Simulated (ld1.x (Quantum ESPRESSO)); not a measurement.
# An RRKJ potential for Lu, from input to tests

Aim: build the potential from the settings below, then test how well it stands in for the atom: other configurations, scattering, ghost states and the plane-wave cutoff that it needs.

Program: ld1.x (Quantum ESPRESSO) 7.5. Reference atom: PBEsol, scalar-relativistic, spherical and spin-unpolarised. All values are calculated.

## (1) The design

Typed settings, in words:

```json
{
  "element": "lutetium (Lu, Z = 71)",
  "type": "norm-conserving RRKJ (Kleinman–Bylander form)",
  "frozen core": "[Xe]",
  "valence charge": "17",
  "reference configuration": "4f14 5d1 6s2 6p0",
  "partial waves": "6s (bound): rc 3.10 bohr; 6p (bound, empty): rc 3.65 bohr; 5d (bound): rc 3.00 bohr; 4f (bound): rc 1.00 bohr",
  "local potential": "all-electron potential smoothed inside 0.80 bohr (lloc = -1)",
  "core correction": "a·sin(br)/r model core inside 0.90 bohr"
}
```

The outer shells as boxes (Hund's rule for the drawing; the calculation is spin-unpolarised):

```
[Xe] core
4f [↑↓][↑↓][↑↓][↑↓][↑↓][↑↓][↑↓]
5d [↑ ][  ][  ][  ][  ]
6s [↑↓]
6p [  ][  ][  ]
```

The nodes and maxima of the atom's own shells, from an earlier all-electron run, set the scale for the radii.

All-electron outer shells of the reference configuration (PBEsol, scalar-relativistic, ld1.x):

```tsv
shell	level (eV)	outermost node (bohr)	outermost maximum (bohr)
5s	-61.09	0.57	1.04
5p	-31.68	0.61	1.19
4f	-9.65	–	0.47
6s	-4.67	1.41	3.04
5d	-1.77	0.68	1.84
6p	-1.32	1.73	4.26
```

## (2) Generating the potential

Lu.in

```
 &input
   title='Lu', zed=71., rel=1, dft='PBESOL', iswitch=3,
   config='[Xe] 4f14 5d1 6s2 6p0',
   nld=4, rlderiv=3.95, eminld=-3.0, emaxld=5.0, deld=0.02
 /
 &inputp
   pseudotype=2, tm=.false., rho0=0.02, lloc=-1, rcloc=0.80,
   nlcc=.true., rcore=0.90,
   file_pseudopw='Lu.UPF', file_wfcaegen='ae.wfc', file_wfcncgen='nc.wfc', file_beta='beta', file_chi='chi'
 /
4
6S  1  0   2.00   0.00  3.10  3.10  0.0
6P  2  1   0.00   0.00  3.65  3.65  0.0
5D  3  2   1.00   0.00  3.00  3.00  0.0
4F  4  3  14.00   0.00  1.00  1.00  0.0
 &test
   configts(1)='4f14 5d1 6s2 6p0'
 /
```

Command:

```console
$ ld1.x < Lu.in > Lu.out
```

Output in Lu.out (without the banner and most projector matrices):

```text
     Program LD1 v.7.5
     --------------------------- All-electron run ----------------------------

     Lu
     scalar relativistic calculation

     atomic number is 71.00
     dft =PBESOL   lsd =0 sic =0 latt =0  beta=0.20 tr2=1.0E-14
     Exchange-correlation= PBESOL
                           (   1   4  10   8   0   0   0)
     mesh =1271 r(mesh) = 100.71756 a.u. xmin = -7.00 dx = 0.01250
     1 Ry =  13.60569312 eV, c = 137.03599908

     n l     nl                  e(Ry)          e(Ha)          e(eV)
     1 0     1S 1( 2.00)     -4646.7559     -2323.3779    -63222.3348
     2 0     2S 1( 2.00)      -791.0084      -395.5042    -10762.2176
     2 1     2P 1( 6.00)      -695.9169      -347.9585     -9468.4322
     3 0     3S 1( 2.00)      -179.2431       -89.6216     -2438.7273
     3 1     3P 1( 6.00)      -150.7136       -75.3568     -2050.5628
     4 0     4S 1( 2.00)       -35.6600       -17.8300      -485.1794
     4 1     4P 1( 6.00)       -26.2987       -13.1493      -357.8118
     3 2     3D 1(10.00)      -116.4633       -58.2317     -1584.5642
     5 0     5S 1( 2.00)        -4.4897        -2.2448       -61.0853
     5 1     5P 1( 6.00)        -2.3283        -1.1642       -31.6787
     4 2     4D 1(10.00)       -14.0943        -7.0472      -191.7629
     4 3     4F 1(14.00)        -0.7094        -0.3547        -9.6518
     5 2     5D 1( 1.00)        -0.1299        -0.0650        -1.7675
     6 0     6S 1( 2.00)        -0.3436        -0.1718        -4.6756
     6 1     6P 1( 0.00)        -0.0970        -0.0485        -1.3193

     final scf error:  1.9E-15 reached in  34 iterations

     Etot =  -29117.769752 Ry,  -14558.884876 Ha, -396167.439666 eV

     Ekin =   31818.618912 Ry,   15909.309456 Ha,  432914.364518 eV
     Encl =  -71767.991384 Ry,  -35883.995692 Ha, -976453.266828 eV
     Eh   =   11422.952952 Ry,    5711.476476 Ha,  155417.192423 eV
     Exc  =    -591.350232 Ry,    -295.675116 Ha,   -8045.729779 eV

     normalization and overlap integrals

     s(1S/1S) =  1.000000  <r> =   0.0193  <r2> =    0.0005  r(max) =   0.0121
     s(2S/2S) =  1.000000  <r> =   0.0818  <r2> =    0.0079  r(max) =   0.0689
     s(2P/2P) =  1.000000  <r> =   0.0729  <r2> =    0.0065  r(max) =   0.0564
     s(3S/3S) =  1.000000  <r> =   0.2127  <r2> =    0.0517  r(max) =   0.1969
     s(3P/3P) =  1.000000  <r> =   0.2124  <r2> =    0.0523  r(max) =   0.1920
     s(4S/4S) =  1.000000  <r> =   0.4780  <r2> =    0.2581  r(max) =   0.4437
     s(4P/4P) =  1.000000  <r> =   0.5080  <r2> =    0.2937  r(max) =   0.4664
     s(3D/3D) =  1.000000  <r> =   0.1925  <r2> =    0.0435  r(max) =   0.1572
     s(5S/5S) =  1.000000  <r> =   1.1709  <r2> =    1.5449  r(max) =   1.0380
     s(5P/5P) =  1.000000  <r> =   1.3946  <r2> =    2.2185  r(max) =   1.1910
     s(4D/4D) =  1.000000  <r> =   0.5477  <r2> =    0.3483  r(max) =   0.4782
     s(4F/4F) =  1.000000  <r> =   0.7247  <r2> =    0.7013  r(max) =   0.4664
     s(5D/5D) =  1.000000  <r> =   2.9076  <r2> =   10.8458  r(max) =   1.8447
     s(6S/6S) =  1.000000  <r> =   3.6304  <r2> =   15.0329  r(max) =   3.0414
     s(6P/6P) =  1.000000  <r> =   5.3330  <r2> =   33.1609  r(max) =   4.2623

     ------------------------ End of All-electron run ------------------------

     --------------------- Generating NC pseudopotential ---------------------

      Generating local potential from pseudized AE potential:
      Matching radius rcloc =   0.8000

      Local pseudo, rcloc= 0.808 Estimated cut-off energy=    37.96 Ry

      Computing core charge for nlcc:

       r > 0.90 : true rho core
       r < 0.90 : rho core = a sin(br)/r    a=  17.33  b=   2.60

      Integrated core pseudo-charge :  13.62

      Wfc   6S  rcut= 3.118  Estimated cut-off energy=        4.60 Ry
      Using 4 Bessel functions for this wfc, rho(0) = 0.020
      This function has    0 nodes for 0 < r <    3.118

      Wfc   6P  rcut= 3.623  Estimated cut-off energy=       13.04 Ry
      This function has    0 nodes for 0 < r <    3.623

      Wfc   5D  rcut= 2.966  Estimated cut-off energy=       26.44 Ry
      This function has    0 nodes for 0 < r <    2.966

      Wfc   4F  rcut= 1.012  Estimated cut-off energy=      289.64 Ry
      This function has    0 nodes for 0 < r <    1.012

     ------------------- End of pseudopotential generation -------------------

     [... the all-electron block is printed once more ...]


     Computing logarithmic derivative in   3.92980
     Computing logarithmic derivative in   3.92980
     Computing the partial wave expansion
     R is outside the sphere for l=    0 j= 0.00
     R is outside the sphere for l=    1 j= 0.00
     R is outside the sphere for l=    2 j= 0.00
     R is outside the sphere for l=    3 j= 0.00

     ---------------------- Testing the pseudopotential ----------------------

     Lu
     scalar relativistic calculation

     atomic number is 71.00   valence charge is 17.00
     dft =PBESOL   lsd =0 sic =0 latt =0  beta=0.20 tr2=1.0E-14
     mesh =1271 r(mesh) = 100.71756 xmin = -7.00 dx = 0.01250

     n l     nl             e AE (Ry)        e PS (Ry)    De AE-PS (Ry)
     4 3     4F   1(14.00)       -0.70939       -0.70939       -0.00000
     3 2     5D   1( 1.00)       -0.12991       -0.12991        0.00000
     1 0     6S   1( 2.00)       -0.34365       -0.34365        0.00000
     2 1     6P   1( 0.00)       -0.09697       -0.09697        0.00000

     eps = 5.8E-16  iter =  6

     Etot =  -29117.769752 Ry,  -14558.884876 Ha, -396167.439666 eV
     Etotps =  -293.779050 Ry,    -146.889525 Ha,   -3997.067600 eV

     Ekin =     548.037387 Ry,     274.018693 Ha,    7456.428507 eV
     Encl =    -915.094028 Ry,    -457.547014 Ha,  -12450.488523 eV
     Ehrt =     268.323914 Ry,     134.161957 Ha,    3650.732835 eV
     Ecxc =     -64.584695 Ry,     -32.292348 Ha,    -878.719544 eV
     (Ecc =     -20.881791 Ry,     -10.440896 Ha,    -284.111241 eV)
     Epseu=    -130.461628 Ry,     -65.230814 Ha,   -1775.020874 eV

     ---------------------- End of pseudopotential test ----------------------
```

Wall time 2.1 s (1 thread of Neoverse-V2, shared host). This counts the later configuration tests of the new file too.

All-electron and pseudo partial waves u(r) = r·R(r), from the program's wave files:

```csv
r (bohr),5d AE,5d PS,6p AE,6p PS
0.182,0.0875,0.0031,-0.0620,0.0001
0.365,-0.2197,0.0238,0.1027,0.0008
0.548,-0.1583,0.0740,0.0385,0.0028
0.730,0.0559,0.1551,-0.0927,0.0074
0.912,0.2573,0.2593,-0.1717,0.0158
1.095,0.4063,0.3720,-0.1876,0.0294
1.277,0.5029,0.4748,-0.1581,0.0488
1.460,0.5598,0.5547,-0.1023,0.0743
1.642,0.5878,0.6033,-0.0347,0.1053
1.825,0.5964,0.6219,0.0365,0.1411
2.007,0.5921,0.6168,0.1053,0.1800
2.190,0.5798,0.5972,0.1695,0.2205
2.372,0.5627,0.5719,0.2272,0.2607
2.555,0.5427,0.5460,0.2785,0.2993
2.738,0.5213,0.5219,0.3231,0.3351
2.920,0.4993,0.4993,0.3609,0.3672
3.102,0.4770,0.4770,0.3925,0.3952
3.285,0.4545,0.4545,0.4184,0.4192
3.468,0.4322,0.4322,0.4388,0.4388
3.650,0.4103,0.4103,0.4540,0.4540
3.832,0.3888,0.3888,0.4647,0.4647
4.015,0.3677,0.3677,0.4713,0.4713
4.198,0.3472,0.3472,0.4742,0.4742
4.380,0.3274,0.3274,0.4739,0.4739
4.562,0.3082,0.3082,0.4707,0.4707
4.745,0.2897,0.2897,0.4651,0.4651
```

(Continued in part 2 of 2.)
